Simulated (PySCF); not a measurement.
# CH₈B₂SSi: core binding energies at several levels of theory, part 3 of 4

PySCF 2.14.0. Atoms count from 0. The steps go on from the part before.

## (7) X-ray photoelectron lines: HF, X2C

What the job is given:

```
{"job": {"kind": "xps", "xc": "HF"}, "charge": 0, "multiplicity": 1}
B     -1.720508     0.959192     0.349396
C     -1.092526    -0.463245     0.388446
B     -0.578747    -0.675129    -1.079686
S      1.111031    -0.496299    -1.659469
Si     2.236588     0.006341     0.122213
H     -2.781829     1.143696    -0.200967
H     -1.138452     1.909139     0.820853
H     -1.898058    -1.208403     0.514960
H     -0.311678    -0.579651     1.154007
H     -1.349537    -0.945464    -1.969546
H      2.225416    -1.128295     1.091229
H      3.629801     0.257954    -0.341062
H      1.685635     1.228909     0.773626
```

Method: delta-SCF UKS HF, pcX-2 on the ionised atom, pcseg-1 elsewhere, spin-free X2C.

Log:

```text
ground state, core basis on atom 0 (B), 149 functions
  cycle   1  E = -779.79812900  |g| = 4.01e-01
  cycle   2  E = -779.86655025  |g| = 1.31e-01
  cycle   3  E = -779.87349569  |g| = 4.77e-02
  cycle   4  E = -779.87458168  |g| = 9.25e-03
  cycle   5  E = -779.87463125  |g| = 3.00e-03
  cycle   6  E = -779.87463849  |g| = 8.53e-04
  cycle   7  E = -779.87463922  |g| = 1.98e-04
  E(ground) = -779.87463922 Eh
hole in B 1s of atom 0
  cycle   1  E = -772.25725057  |g| = 1.14e+00
  cycle   2  E = -772.43014842  |g| = 6.23e-01
  cycle   3  E = -772.63190888  |g| = 1.84e-01
  cycle   4  E = -772.65304603  |g| = 3.35e-02
  cycle   5  E = -772.65516863  |g| = 1.71e-02
  cycle   6  E = -772.65594574  |g| = 7.32e-03
  cycle   7  E = -772.65914694  |g| = 4.00e-02
  cycle   8  E = -772.65647686  |g| = 9.66e-03
  cycle   9  E = -772.65740155  |g| = 2.67e-02
  cycle  10  E = -772.65879994  |g| = 4.46e-02
[... 30 cycles left out ...]
  cycle  41  E = -772.65781994  |g| = 2.80e-02
  cycle  42  E = -772.65617775  |g| = 7.13e-03
  cycle  43  E = -772.66896650  |g| = 1.69e-01
  cycle  44  E = -772.65632381  |g| = 1.28e-02
  cycle  45  E = -772.65830717  |g| = 2.96e-02
  cycle  46  E = -772.65741340  |g| = 1.77e-02
  cycle  47  E = -772.65752848  |g| = 2.12e-02
  cycle  48  E = -772.65635522  |g| = 6.76e-03
  cycle  49  E = -772.65681540  |g| = 1.64e-02
  cycle  50  E = -772.65626803  |g| = 6.49e-03
hole again with damping 0.5
  cycle   1  E = -772.25725057  |g| = 1.14e+00
  cycle   2  E = -772.43014842  |g| = 6.23e-01
  cycle   3  E = -772.64806118  |g| = 8.50e-02
  cycle   4  E = -772.65229670  |g| = 4.72e-02
  cycle   5  E = -772.65392899  |g| = 3.12e-02
  cycle   6  E = -772.65538724  |g| = 1.54e-02
  cycle   7  E = -772.65602152  |g| = 8.57e-03
  cycle   8  E = -772.67873346  |g| = 2.65e-01
  cycle   9  E = -772.67635633  |g| = 2.40e-01
  cycle  10  E = -772.65610031  |g| = 6.30e-03
[... 60 cycles left out ...]
  cycle  71  E = -772.66388292  |g| = 1.71e-01
  cycle  72  E = -772.66487276  |g| = 1.27e-01
  cycle  73  E = -772.65806195  |g| = 2.47e-02
  cycle  74  E = -772.65685430  |g| = 1.59e-02
  cycle  75  E = -772.65741161  |g| = 2.14e-02
  cycle  76  E = -772.65720607  |g| = 1.50e-02
  cycle  77  E = -772.65827606  |g| = 2.14e-02
  cycle  78  E = -772.69346854  |g| = 6.15e-01
  cycle  79  E = -772.65936780  |g| = 5.89e-02
  cycle  80  E = -772.66216410  |g| = 7.01e-02
hole again, all orbitals by overlap
  cycle   1  E = -772.25725057  |g| = 1.14e+00
  cycle   2  E = -772.43014842  |g| = 6.23e-01
  cycle   3  E = -772.64806118  |g| = 8.50e-02
  cycle   4  E = -772.65229670  |g| = 4.72e-02
  cycle   5  E = -772.65392899  |g| = 3.12e-02
  cycle   6  E = -772.65538724  |g| = 1.54e-02
  cycle   7  E = -772.65602152  |g| = 8.57e-03
  cycle   8  E = -772.67873346  |g| = 2.65e-01
  cycle   9  E = -772.67635633  |g| = 2.40e-01
  cycle  10  E = -772.65610031  |g| = 6.30e-03
[... 60 cycles left out ...]
  cycle  71  E = -772.66388292  |g| = 1.71e-01
  cycle  72  E = -772.66487276  |g| = 1.27e-01
  cycle  73  E = -772.65806195  |g| = 2.47e-02
  cycle  74  E = -772.65685430  |g| = 1.59e-02
  cycle  75  E = -772.65741161  |g| = 2.14e-02
  cycle  76  E = -772.65720607  |g| = 1.50e-02
  cycle  77  E = -772.65827606  |g| = 2.14e-02
  cycle  78  E = -772.69346854  |g| = 6.15e-01
  cycle  79  E = -772.65936780  |g| = 5.89e-02
  cycle  80  E = -772.66216410  |g| = 7.01e-02
  E(ion) = -772.66216410 Eh   <S^2> = 0.7926   hole on atom = 0.829   binding energy = 196.261 eV
ground state, core basis on atom 1 (C), 149 functions
  cycle   1  E = -779.88152731  |g| = 2.36e-02
  cycle   2  E = -779.88156935  |g| = 2.62e-03
  cycle   3  E = -779.88157120  |g| = 9.87e-04
  cycle   4  E = -779.88157150  |g| = 2.17e-04
  E(ground) = -779.88157150 Eh
hole in C 1s of atom 1
  cycle   1  E = -768.67148782  |g| = 1.50e+00
  cycle   2  E = -769.03316872  |g| = 7.57e-01
  cycle   3  E = -769.22539251  |g| = 1.03e-01
  cycle   4  E = -769.22984637  |g| = 2.00e-02
  cycle   5  E = -769.23028832  |g| = 1.26e-02
  cycle   6  E = -769.23056767  |g| = 6.12e-03
  cycle   7  E = -769.23065400  |g| = 1.54e-03
  cycle   8  E = -769.23065848  |g| = 5.34e-04
  cycle   9  E = -769.23065896  |g| = 2.36e-04
  E(ion) = -769.23065896 Eh   <S^2> = 0.7795   hole on atom = 1.000   binding energy = 289.826 eV
ground state, core basis on atom 2 (B), 149 functions
  cycle   1  E = -779.87717253  |g| = 2.49e-02
  cycle   2  E = -779.87726647  |g| = 4.58e-03
  cycle   3  E = -779.87727305  |g| = 1.78e-03
  cycle   4  E = -779.87727412  |g| = 3.32e-04
  E(ground) = -779.87727412 Eh
hole in B 1s of atom 2
  cycle   1  E = -772.23605466  |g| = 1.16e+00
  cycle   2  E = -772.40561866  |g| = 7.19e-01
  cycle   3  E = -772.64018124  |g| = 1.78e-01
  cycle   4  E = -772.65804093  |g| = 2.88e-02
  cycle   5  E = -772.65919866  |g| = 1.67e-02
  cycle   6  E = -772.66020501  |g| = 1.42e-02
  cycle   7  E = -772.66169994  |g| = 2.13e-02
  cycle   8  E = -772.66069491  |g| = 1.52e-02
  cycle   9  E = -772.66074995  |g| = 1.40e-02
  cycle  10  E = -772.66122586  |g| = 9.10e-03
[... 6 cycles left out ...]
  cycle  17  E = -772.66368167  |g| = 2.05e-02
  cycle  18  E = -772.66595655  |g| = 5.04e-03
  cycle  19  E = -772.66555131  |g| = 1.59e-02
  cycle  20  E = -772.66639385  |g| = 3.72e-03
  cycle  21  E = -772.66634290  |g| = 2.72e-03
  cycle  22  E = -772.66637629  |g| = 3.18e-03
  cycle  23  E = -772.66642530  |g| = 7.18e-04
  cycle  24  E = -772.66642649  |g| = 5.09e-04
  cycle  25  E = -772.66642666  |g| = 5.04e-04
  cycle  26  E = -772.66642344  |g| = 4.19e-04
  E(ion) = -772.66642344 Eh   <S^2> = 1.3040   hole on atom = 1.000   binding energy = 196.217 eV
ground state, core basis on atom 3 (S), 160 functions
  cycle   1  E = -780.01828645  |g| = 9.78e-02
  cycle   2  E = -780.01847841  |g| = 8.00e-03
  cycle   3  E = -780.01848771  |g| = 2.21e-03
  cycle   4  E = -780.01848904  |g| = 6.95e-04
  cycle   5  E = -780.01848934  |g| = 2.41e-04
  E(ground) = -780.01848934 Eh
hole in S 1s of atom 3
  cycle   1  E = -687.78449377  |g| = 5.05e+00
  cycle   2  E = -688.82841071  |g| = 1.14e+00
  cycle   3  E = -688.96952064  |g| = 1.25e-01
  cycle   4  E = -688.97376106  |g| = 2.19e-02
  cycle   5  E = -688.97397440  |g| = 4.77e-03
  cycle   6  E = -688.97399697  |g| = 2.00e-03
  cycle   7  E = -688.97400285  |g| = 8.46e-04
  cycle   8  E = -688.97400444  |g| = 2.70e-04
  E(ion) = -688.97400444 Eh   <S^2> = 0.7536   hole on atom = 1.000   binding energy = 2477.447 eV
hole in S 2p of atom 3
  cycle   1  E = -773.38788900  |g| = 1.49e+00
  cycle   2  E = -773.75869947  |g| = 5.47e-01
  cycle   3  E = -773.81900741  |g| = 2.99e-02
  cycle   4  E = -773.81965300  |g| = 1.22e-02
  cycle   5  E = -773.81978940  |g| = 5.67e-03
  cycle   6  E = -773.81984343  |g| = 2.53e-03
  cycle   7  E = -773.81985792  |g| = 8.80e-04
  cycle   8  E = -773.81985992  |g| = 2.52e-04
  E(ion) = -773.81985992 Eh   <S^2> = 0.7608   hole on atom = 1.001   binding energy = 168.673 eV
  2p3/2 = 168.266 eV   2p1/2 = 169.449 eV
ground state, core basis on atom 4 (Si), 160 functions
  cycle   1  E = -779.94965368  |g| = 7.24e-02
  cycle   2  E = -779.94984007  |g| = 7.29e-03
  cycle   3  E = -779.94985283  |g| = 2.14e-03
  cycle   4  E = -779.94985470  |g| = 7.24e-04
  cycle   5  E = -779.94985509  |g| = 1.69e-04
  E(ground) = -779.94985509 Eh
hole in Si 1s of atom 4
  cycle   1  E = -710.97728493  |g| = 4.32e+00
  cycle   2  E = -711.91268966  |g| = 1.03e+00
  cycle   3  E = -712.02952517  |g| = 1.08e-01
  cycle   4  E = -712.03426497  |g| = 2.81e-02
  cycle   5  E = -712.03477734  |g| = 6.18e-03
  cycle   6  E = -712.03484688  |g| = 2.94e-03
  cycle   7  E = -712.03486793  |g| = 1.66e-03
  cycle   8  E = -712.03487644  |g| = 8.48e-04
  cycle   9  E = -712.03487927  |g| = 3.50e-04
  E(ion) = -712.03487927 Eh   <S^2> = 0.7557   hole on atom = 1.000   binding energy = 1848.061 eV
hole in Si 2p of atom 4
  cycle   1  E = -775.69047234  |g| = 1.20e+00
  cycle   2  E = -775.97372480  |g| = 4.22e-01
  cycle   3  E = -776.01509082  |g| = 4.14e-02
  cycle   4  E = -776.01629081  |g| = 1.67e-02
  cycle   5  E = -776.01659152  |g| = 7.31e-03
  cycle   6  E = -776.01673739  |g| = 3.96e-03
  cycle   7  E = -776.01679027  |g| = 2.08e-03
  cycle   8  E = -776.01680772  |g| = 8.68e-04
  cycle   9  E = -776.01681061  |g| = 2.89e-04
  E(ion) = -776.01681061 Eh   <S^2> = 0.7681   hole on atom = 1.002   binding energy = 107.024 eV
  2p3/2 = 106.815 eV   2p1/2 = 107.409 eV
```

It took 71 s on 1 thread of Arm Neoverse V1, shared host; peak memory 0.55 GiB.

**What went wrong.** The run did not converge. Numbers from the part that failed are no properties of the molecule.

## (8) X-ray photoelectron lines: SCAN, X2C

Same as in step 7 but for these lines:

```diff
@@ -1,2 +1,2 @@
-{"job": {"kind": "xps", "xc": "HF"}, "charge": 0, "multiplicity": 1}
+{"job": {"kind": "xps", "basis": "pcX-1"}, "charge": 0, "multiplicity": 1}
 B     -1.720508     0.959192     0.349396
```

With the program's defaults for keys left out, this is: delta-SCF UKS SCAN, pcX-1 on the ionised atom, pcseg-1 elsewhere, spin-free X2C.

Log:

```text
ground state, core basis on atom 0 (B), 128 functions
  cycle   1  E = -781.73759978  |g| = 4.16e-01
  cycle   2  E = -781.70509720  |g| = 5.19e-01
  cycle   3  E = -781.78779618  |g| = 4.54e-02
  cycle   4  E = -781.78821812  |g| = 3.20e-02
  cycle   5  E = -781.78856043  |g| = 5.72e-03
  cycle   6  E = -781.78856948  |g| = 2.75e-03
  cycle   7  E = -781.78857124  |g| = 5.35e-04
  cycle   8  E = -781.78857258  |g| = 1.38e-04
  E(ground) = -781.83779577 Eh
hole in B 1s of atom 0
  cycle   1  E = -774.16885203  |g| = 1.15e+00
  cycle   2  E = -772.37478067  |g| = 1.84e+00
  cycle   3  E = -774.34870828  |g| = 5.40e-01
  cycle   4  E = -774.39931625  |g| = 4.73e-01
  cycle   5  E = -774.56233173  |g| = 1.58e-01
  cycle   6  E = -774.57977823  |g| = 8.94e-02
  cycle   7  E = -774.58393291  |g| = 4.97e-02
  cycle   8  E = -774.58589980  |g| = 1.41e-02
  cycle   9  E = -774.58612627  |g| = 9.73e-03
  cycle  10  E = -774.58622070  |g| = 6.95e-03
  cycle  11  E = -774.58625758  |g| = 3.72e-03
  cycle  12  E = -774.58626903  |g| = 1.93e-03
  cycle  13  E = -774.58627101  |g| = 3.92e-04
  E(ion) = -774.63602907 Eh   <S^2> = 0.9944   hole on atom = 1.000   binding energy = 195.970 eV
ground state, core basis on atom 1 (C), 128 functions
  cycle   1  E = -781.79004034  |g| = 3.15e-02
  cycle   2  E = -781.78986984  |g| = 3.81e-02
  cycle   3  E = -781.79022833  |g| = 4.76e-03
  cycle   4  E = -781.79022511  |g| = 4.26e-03
  cycle   5  E = -781.79023319  |g| = 4.06e-04
  E(ground) = -781.83822543 Eh
hole in C 1s of atom 1
  cycle   1  E = -770.56171486  |g| = 1.51e+00
  cycle   2  E = -769.71441454  |g| = 1.85e+00
  cycle   3  E = -770.99121417  |g| = 4.73e-01
  cycle   4  E = -771.00189131  |g| = 4.26e-01
  cycle   5  E = -771.12943106  |g| = 5.92e-02
  cycle   6  E = -771.13146782  |g| = 1.32e-02
  cycle   7  E = -771.13158469  |g| = 6.23e-03
  cycle   8  E = -771.13161398  |g| = 1.52e-03
  cycle   9  E = -771.13161503  |g| = 5.76e-04
  cycle  10  E = -771.13161683  |g| = 2.24e-04
  E(ion) = -771.17780593 Eh   <S^2> = 0.7650   hole on atom = 1.000   binding energy = 290.085 eV
ground state, core basis on atom 2 (B), 128 functions
  cycle   1  E = -781.78787778  |g| = 3.79e-02
  cycle   2  E = -781.78733580  |g| = 5.30e-02
  cycle   3  E = -781.78816062  |g| = 8.93e-03
  cycle   4  E = -781.78818019  |g| = 5.02e-03
  cycle   5  E = -781.78818666  |g| = 2.37e-04
  E(ground) = -781.83785450 Eh
hole in B 1s of atom 2
  cycle   1  E = -774.14846950  |g| = 1.17e+00
  cycle   2  E = -772.10049797  |g| = 2.17e+00
  cycle   3  E = -774.47161603  |g| = 3.71e-01
  cycle   4  E = -774.39780193  |g| = 4.98e-01
  cycle   5  E = -774.56960315  |g| = 1.17e-01
  cycle   6  E = -774.57982045  |g| = 3.17e-02
  cycle   7  E = -774.58061689  |g| = 1.34e-02
  cycle   8  E = -774.58080913  |g| = 7.53e-03
  cycle   9  E = -774.58089289  |g| = 6.13e-03
  cycle  10  E = -774.58094098  |g| = 2.92e-03
  cycle  11  E = -774.58095662  |g| = 6.92e-04
  cycle  12  E = -774.58095704  |g| = 2.36e-04
  E(ion) = -774.63226720 Eh   <S^2> = 0.8548   hole on atom = 1.000   binding energy = 196.074 eV
ground state, core basis on atom 3 (S), 140 functions
  cycle   1  E = -781.93588619  |g| = 2.60e-01
  cycle   2  E = -781.93562609  |g| = 4.44e-02
  cycle   3  E = -781.93461332  |g| = 7.33e-02
  cycle   4  E = -781.93626556  |g| = 5.66e-03
  cycle   5  E = -781.93626952  |g| = 4.13e-03
  cycle   6  E = -781.93627423  |g| = 2.54e-04
  E(ground) = -781.96898341 Eh
hole in S 1s of atom 3
  cycle   1  E = -689.69378866  |g| = 5.08e+00
  cycle   2  E = -690.01625873  |g| = 2.14e+00
  cycle   3  E = -690.34322859  |g| = 1.01e+00
  cycle   4  E = -690.86042399  |g| = 3.30e-01
  cycle   5  E = -690.91670444  |g| = 1.03e-01
  cycle   6  E = -690.92225704  |g| = 3.31e-02
  cycle   7  E = -690.92278413  |g| = 5.64e-03
  cycle   8  E = -690.92279761  |g| = 3.23e-03
  cycle   9  E = -690.92280372  |g| = 3.23e-04
  E(ion) = -690.94717693 Eh   <S^2> = 0.7512   hole on atom = 1.000   binding energy = 2476.830 eV
hole in S 2p of atom 3
  cycle   1  E = -775.24349948  |g| = 1.51e+00
  cycle   2  E = -775.14934096  |g| = 1.26e+00
  cycle   3  E = -775.64299578  |g| = 2.93e-01
  cycle   4  E = -775.68741229  |g| = 1.20e-01
  cycle   5  E = -775.69505693  |g| = 4.42e-02
  cycle   6  E = -775.69612060  |g| = 9.44e-03
  cycle   7  E = -775.69616797  |g| = 3.57e-03
  cycle   8  E = -775.69617322  |g| = 1.02e-03
  cycle   9  E = -775.69617540  |g| = 3.87e-04
  E(ion) = -775.73592427 Eh   <S^2> = 0.7539   hole on atom = 1.001   binding energy = 169.610 eV
  2p3/2 = 169.103 eV   2p1/2 = 170.326 eV
ground state, core basis on atom 4 (Si), 140 functions
  cycle   1  E = -781.88664652  |g| = 1.84e-01
  cycle   2  E = -781.88574947  |g| = 7.01e-02
  cycle   3  E = -781.88487971  |g| = 8.31e-02
  cycle   4  E = -781.88722463  |g| = 9.59e-03
  cycle   5  E = -781.88724559  |g| = 3.80e-03
  cycle   6  E = -781.88725032  |g| = 3.39e-04
  E(ground) = -781.89277437 Eh
hole in Si 1s of atom 4
  cycle   1  E = -712.93031178  |g| = 4.35e+00
  cycle   2  E = -712.80283531  |g| = 2.19e+00
  cycle   3  E = -713.38919011  |g| = 8.97e-01
  cycle   4  E = -713.89946315  |g| = 3.56e-01
  cycle   5  E = -713.98579716  |g| = 1.06e-01
  cycle   6  E = -713.99226060  |g| = 4.11e-02
  cycle   7  E = -713.99333925  |g| = 9.55e-03
  cycle   8  E = -713.99339366  |g| = 3.47e-03
  cycle   9  E = -713.99340115  |g| = 1.62e-03
  cycle  10  E = -713.99340273  |g| = 3.83e-04
  E(ion) = -714.00883546 Eh   <S^2> = 0.7527   hole on atom = 1.000   binding energy = 1847.216 eV
hole in Si 2p of atom 4
  cycle   1  E = -777.58599032  |g| = 1.23e+00
  cycle   2  E = -777.27135851  |g| = 1.20e+00
  cycle   3  E = -777.81476964  |g| = 3.55e-01
  cycle   4  E = -777.90412713  |g| = 1.19e-01
  cycle   5  E = -777.91315951  |g| = 4.19e-02
  cycle   6  E = -777.91433070  |g| = 9.18e-03
  cycle   7  E = -777.91438257  |g| = 2.59e-03
  cycle   8  E = -777.91438662  |g| = 1.02e-03
  cycle   9  E = -777.91438761  |g| = 2.69e-04
  E(ion) = -777.93260575 Eh   <S^2> = 0.7530   hole on atom = 1.002   binding energy = 107.762 eV
  2p3/2 = 107.519 eV   2p1/2 = 108.140 eV
```

It took 32 s on 1 thread of Arm Neoverse V1, shared host; peak memory 0.55 GiB.

The holes in one table. −ε is the ground-state orbital energy:

```
       hole  stands for               environment  ΔSCF (eV; 2p as the shell's mean)  −ε (eV)   ⟨S²⟩
  B1s on B0          B0    boron bonded to C, 2 H                  195.97 (doubtful)    180.4  0.994
  C1s on C1          C1     sp3 CH2 bonded to 2 B                             290.08    273.2  0.765
  B1s on B2          B2   boron bonded to C, S, H                  196.07 (doubtful)    180.9  0.855
  S1s on S3          S3    sulfur bonded to B, Si                            2476.83   2415.1  0.751
  S2p on S3          S3    sulfur bonded to B, Si                             169.51    158.3  0.754
Si1s on Si4         Si4  silicon bonded to S, 3 H                            1847.22   1794.2  0.753
Si2p on Si4         Si4  silicon bonded to S, 3 H                             107.73     97.1  0.753
```

Doubtful: the ion did not converge, its hole moved, or its ⟨S²⟩ is well above 0.75.

With the spin-orbit splitting: S3 2p3/2 169.10, 2p1/2 170.33 eV; Si4 2p3/2 107.52, 2p1/2 108.14 eV. The table gives each 2p level as the mean over the whole 2p shell (two parts 2p3/2, one part 2p1/2), which differs a little from the single hole in the log.

(Part 3 of 4 ends here.)
